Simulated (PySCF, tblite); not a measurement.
# C₅H₈Br radical: geometry, infrared bands and EPR parameters

What infrared bands and EPR parameters should C₅H₈Br radical (`CC(C)=C[CH]Br`) show?

The runs use tblite 0.8.0 and PySCF 2.14.0, with density-fitted response routines of our own; the level of theory stands in each step. All values are computed, except where a source is named. Atoms are numbered from 0 throughout.

## 1. The molecule as given

14 atoms, charge 0, multiplicity 2; geometry from: force field or distance geometry start.

Bonds of the start (Å): C0–C1 1.49, C1–C2 1.51, C1–C3 1.35, C3–C4 1.44, C4–Br5 1.85, C0–H6 1.10, C0–H7 1.10, C0–H8 1.10, C2–H9 1.08, C2–H10 1.10, C2–H11 1.10, C3–H12 1.08, C4–H13 1.07.

## 2. Geometry optimisation with GFN2-xTB

What the job is given:

```
{"job": {"kind": "relax", "xc": "GFN2-xTB", "basis": "xTB"}, "charge": 0, "multiplicity": 2}
C     -1.391600     1.062500    -0.448300
C     -0.299600     0.124000    -0.061500
C     -0.774200    -1.197100     0.501700
C      0.993300     0.488500    -0.212200
C      2.146900    -0.307300     0.132600
Br     3.851300     0.347800    -0.152000
H     -2.027700     0.614600    -1.224600
H     -1.011500     2.016600    -0.839700
H     -2.022700     1.295000     0.420300
H      0.016500    -1.876600     0.787900
H     -1.399800    -1.023600     1.387500
H     -1.401300    -1.710800    -0.246900
H      1.206300     1.467600    -0.606300
H      2.113500    -1.301700     0.539400
```

Run with:

```bash
OMP_NUM_THREADS=1 python probes_run.py task.json out
```

One launch serves the whole session: the jobs run in the order shown.

The program printed:

```text
step      E/eV     max force
  0    -511.43923    2.565
  1    -511.53051    0.505
  2    -511.53889    0.262
  3    -511.54449    0.227
  4    -511.54775    0.162
  5    -511.54938    0.093
  6    -511.55022    0.069
  7    -511.55080    0.085
  8    -511.55108    0.060
  9    -511.55122    0.028
 10    -511.55130    0.028
 11    -511.55137    0.028
 12    -511.55142    0.019
 13    -511.55146    0.019
 14    -511.55150    0.016
 15    -511.55155    0.025
 16    -511.55159    0.027
 17    -511.55162    0.017
 18    -511.55164    0.011
 19    -511.55166    0.012
 20    -511.55167    0.011
 21    -511.55168    0.007
```

Step by step:

```csv
step,energy from step 0 (eV),largest force (eV/Å)
0,0.0000,2.5646
1,-0.0913,0.5053
2,-0.0997,0.2621
3,-0.1053,0.2272
4,-0.1085,0.1619
5,-0.1101,0.0929
6,-0.1110,0.0693
7,-0.1116,0.0855
8,-0.1119,0.0595
9,-0.1120,0.0280
10,-0.1121,0.0282
11,-0.1121,0.0276
12,-0.1122,0.0191
13,-0.1122,0.0186
14,-0.1123,0.0162
15,-0.1123,0.0255
16,-0.1124,0.0274
17,-0.1124,0.0173
18,-0.1124,0.0106
19,-0.1124,0.0122
20,-0.1124,0.0108
21,-0.1124,0.0075
```

Distances of close pairs at the start and the end, largest changes first:

```csv
bond,before (Å),after (Å),change (Å)
C3–C4,1.443,1.375,-0.068
C4–Br5,1.848,1.877,+0.029
C1–C3,1.352,1.377,+0.025
C1–C2,1.513,1.491,-0.021
C0–H7,1.099,1.087,-0.013
C2–H11,1.103,1.091,-0.012
C0–H6,1.099,1.092,-0.008
C0–H8,1.099,1.092,-0.007
```

The next job starts from the end point, and lists it.

## 3. Vibrational analysis with GFN2-xTB

What the job is given:

```
{"job": {"kind": "ir", "xc": "GFN2-xTB", "basis": "xTB"}, "charge": 0, "multiplicity": 2}
C     -1.389348     1.064309    -0.445865
C     -0.310861     0.113847    -0.048005
C     -0.778062    -1.192674     0.497989
C      1.011540     0.466450    -0.196644
C      2.112698    -0.294580     0.119689
Br     3.852329     0.355986    -0.151730
H     -2.026601     0.617792    -1.211351
H     -0.982254     1.994336    -0.833045
H     -2.029902     1.293081     0.407791
H      0.043227    -1.845737     0.772005
H     -1.399769    -1.029422     1.380017
H     -1.397879    -1.706301    -0.239039
H      1.211193     1.448765    -0.607328
H      2.083011    -1.286326     0.533347
```

The program printed:

```text
mode    cm-1     km/mol
  1     -83.9      0.61
  2      84.5      0.95
  3     119.2      1.47
  4     153.3      0.56
  5     200.6      0.77
  6     246.8      0.71
  7     390.5      0.89
  8     404.0      0.66
  9     451.4      1.02
 10     573.0     12.88
 11     746.7      6.81
 12     867.1      2.36
 13     902.1     10.80
 14     974.6      0.17
 15     978.7      4.21
 16    1048.6      7.11
 17    1049.6      8.60
 18    1181.2     30.40
 19    1238.8     11.94
 20    1302.2      7.93
 21    1388.6      3.33
 22    1398.9     20.77
 23    1405.5     41.26
 24    1462.1      0.01
 25    1467.6     70.18
 26    1474.1      9.36
 27    1474.3     16.57
 28    1527.9     68.28
 29    2967.5      7.87
 30    2970.7     34.63
 31    2988.0      3.87
 32    2994.6     69.87
 33    3048.7      8.53
 34    3055.2     40.27
 35    3074.0     22.64
 36    3114.2     17.95
```

The strongest bands and the atoms that carry them (share of the mass-weighted mode):

```csv
cm⁻¹,km/mol,atoms
1181,30.4,H13 69 %
1406,41.3,"H6 15 %, H8 15 %, H11 12 %, H10 12 %"
1468,70.2,"H11 24 %, H10 24 %, C3 16 %, H9 13 %"
1528,68.3,"C1 35 %, C3 24 %"
2971,34.6,"H11 41 %, H10 39 %"
2995,69.9,"H10 30 %, H11 29 %, H8 18 %, H6 18 %"
3055,40.3,"H12 76 %, H7 16 %"
3074,22.6,H9 92 %
```

## 4. g tensor and hyperfine couplings: B3LYP/def2-TZVP-core+pcH-1

Same as in step 3 but for these lines:

```diff
@@ -1,2 +1,2 @@
-{"job": {"kind": "ir", "xc": "GFN2-xTB", "basis": "xTB"}, "charge": 0, "multiplicity": 2}
+{"job": {"kind": "epr", "basis": "pcH-1"}, "charge": 0, "multiplicity": 2}
 C     -1.389348     1.064309    -0.445865
```

With the program's defaults for keys left out, this is: UKS B3LYP, def2-TZVP-core on Br, pcH-1 on C H, non-relativistic, mean-field spin-orbit, GIAO.

The program printed:

```text
UKS, coarse grid
  cycle   1  E = -2769.44145181  |g| = 1.59e+00
  cycle   2  E = -2769.42039197  |g| = 6.58e-01
  cycle   3  E = -2769.44909355  |g| = 4.18e-01
  cycle   4  E = -2769.51447411  |g| = 1.14e-01
  cycle   5  E = -2769.52126782  |g| = 3.00e-02
  cycle   6  E = -2769.52169058  |g| = 1.17e-02
  cycle   7  E = -2769.52178547  |g| = 4.53e-03
  cycle   8  E = -2769.52180677  |g| = 1.48e-03
  cycle   9  E = -2769.52181007  |g| = 3.86e-04
UKS, final grid
  cycle   1  E = -2769.52179326  |g| = 3.65e-04
  cycle   2  E = -2769.52179324  |g| = 4.32e-04
  cycle   3  E = -2769.52179331  |g| = 8.42e-05
  cycle   4  E = -2769.52179331  |g| = 4.72e-05
  cycle   5  E = -2769.52179331  |g| = 1.40e-05
E = -2769.52179331 Eh   <S^2> = 0.7740 (exact 0.7500)
g shifts (ppm)      1          2          3
  rmc          -161       -161       -161
  gc            -12         33         35
  oz_so       -2694      11438      15289
  total       -2866      11310      15163
hyperfine (MHz)  atom isotope    a_iso     a_fc   dipolar eigenvalues
    0   13C     -21.07     -21.06     -1.21      0.16      1.05
    1   13C      54.29      54.69    -48.88    -47.50     96.38
    2   13C     -19.06     -19.07     -0.80     -0.19      0.99
    3   13C     -46.29     -46.38    -26.71     10.25     16.47
    4   13C      70.31      68.22    -53.59    -50.96    104.54
    5  79Br       1.21       7.08    -97.98    -47.48    145.45
    6    1H      62.89      62.89     -3.01     -2.46      5.47
    7    1H       1.72       1.73     -2.83     -2.31      5.14
    8    1H      62.50      62.50     -3.00     -2.47      5.47
    9    1H       1.61       1.62     -3.22     -1.30      4.52
   10    1H      50.73      50.73     -3.12     -2.23      5.35
   11    1H      50.90      50.90     -3.12     -2.23      5.35
   12    1H      11.59      11.51     -5.10     -1.35      6.44
   13    1H     -40.74     -41.17    -22.32     -1.93     24.25
```

It took 2.1 min on 1 thread of Arm Neoverse V2, shared host; peak memory 1.2 GiB.

Principal g values 1.99945, 2.01363, 2.01748; g(iso) = 2.01019, against 2.00232 for a free electron.

Hyperfine couplings; where a row names several nuclei, a(iso) is their mean (it holds for fast rotation or exchange) and the dipolar term the largest among them:

```csv
nuclei,isotope,a(iso) (MHz),"a(iso) (G, at g = 2.0023)",largest dipolar term (MHz)
C4,13C,70.3,25.1,104.5
C1,13C,54.3,19.4,96.4
C3,13C,-46.3,-16.5,-26.7
"H6, H7, H8",1H,42.4,15.1,5.5
H13,1H,-40.7,-14.5,24.2
"H9, H10, H11",1H,34.4,12.3,5.4
C0,13C,-21.1,-7.5,-1.2
C2,13C,-19.1,-6.8,1.0
H12,1H,11.6,4.1,6.4
Br5,79Br,1.2,0.4,145.5
```

Mulliken spin populations:

C0 -0.05; C1 0.58; C2 -0.04; C3 -0.25; C4 0.63; Br5 0.05; H6 0.03; H7 0.00; H8 0.03; H9 0.00; H10 0.02; H11 0.02; H12 0.01; H13 -0.03

In first order the couplings over 0.8 MHz of 1H, 79Br give 248 distinct lines over 102.2 G, if the averaged nuclei exchange fast; the same motion can average rows kept apart here too.

The fields below are evaluated on a grid from the run's orbitals.

ELF in a plane through or near 10 of the atoms.

Values, 10 rows by 14 columns:
```
0.00 0.00 0.00 0.00 0.00 0.00 0.00 0.00 0.00 0.00 0.00 0.00 0.00 0.00
0.00 0.00 0.00 0.02 0.00 0.00 0.00 0.00 0.13 0.01 0.00 0.00 0.00 0.00
0.00 0.01 0.25 0.63 0.12 0.37 0.83 0.12 0.99 0.60 0.01 0.00 0.00 0.00
0.00 0.13 0.68 0.74 0.46 0.88 1.00 0.07 0.98 0.45 0.05 0.00 0.00 0.00
0.01 0.54 0.56 0.59 0.73 0.78 0.27 0.48 0.67 0.70 0.15 0.00 0.00 0.00
0.00 0.51 0.86 0.51 0.46 0.57 0.44 0.36 0.40 0.13 0.05 0.00 0.00 0.00
0.00 0.03 0.12 0.03 0.99 0.74 0.36 0.19 0.50 0.10 0.00 0.00 0.00 0.00
0.00 0.00 0.00 0.01 0.83 0.02 0.99 0.85 0.53 0.09 0.00 0.00 0.00 0.00
0.00 0.00 0.00 0.00 0.00 0.01 0.65 0.16 0.03 0.01 0.00 0.00 0.00 0.00
0.00 0.00 0.00 0.00 0.00 0.00 0.00 0.00 0.00 0.00 0.00 0.00 0.00 0.00
```
The map spans 12.7 Å across and 9.2 Å up, centred on the molecule. Atoms in the plane (x, y in Å): C0 (1.5, 1.0), C1 (0.3, 0.1), C2 (0.6, -1.4), C3 (-0.9, 0.6), C4 (-2.1, 0.0), Br5 (-3.8, 0.9), H7 (1.3, 2.0), H9 (-0.3, -2.0), H12 (-1.0, 1.7), H13 (-2.3, -1.1).

On the surface of density 0.002 e/bohr³ the electrostatic potential runs from -0.57 V near Br5 to 1.06 V near H13.

The spin density lies nearest to C1, C4 about 33 % each; C3 9 % (beta excess); Br5 8 %.

## 5. Outcome

```
                                                                  quantity                 value
                                 strongest single infrared mode (GFN2-xTB)  1468 cm⁻¹, 70 km/mol
                                              zero-point energy (GFN2-xTB)         69.7 kcal/mol
                                                            g(iso) (B3LYP)               2.01019
                                                                      ⟨S²⟩    0.774 (exact 0.75)
                                        largest a(iso) (averaged by class)   13C on C4, 70.3 MHz
potential on the surface of density 0.002 e/bohr³, 1st and 99th percentile    -0.57 V and 1.06 V
```

**Reading.** The optimisation took 21 steps and gained 0.112 eV; among the close pairs (by a distance rule), C3–C4 changed most, from 1.443 to 1.375 Å. The lowest mode is imaginary (84i cm⁻¹), so the xTB geometry is not a minimum: the zero-point energy counts the real modes alone, and all values at this geometry belong to a saddle point. The strongest single mode, at 1468 cm⁻¹, is carried by H11, H10, C3, H9. Unscaled tight-binding wavenumbers are off by several per cent, some by more. Its intensities can rank the bands wrongly. The largest spin populations lie on C4 (0.63 e), C1 (0.58 e). The isotropic g lies 7.9 ppt above the free-electron value. The hyperfine terms hold no scalar relativity, which the heavier nuclei need. These values are for one conformer; the search (at its own cheap level) found 2 more, at 0.87, 0.88 kcal/mol, and measured spectra average over such forms.
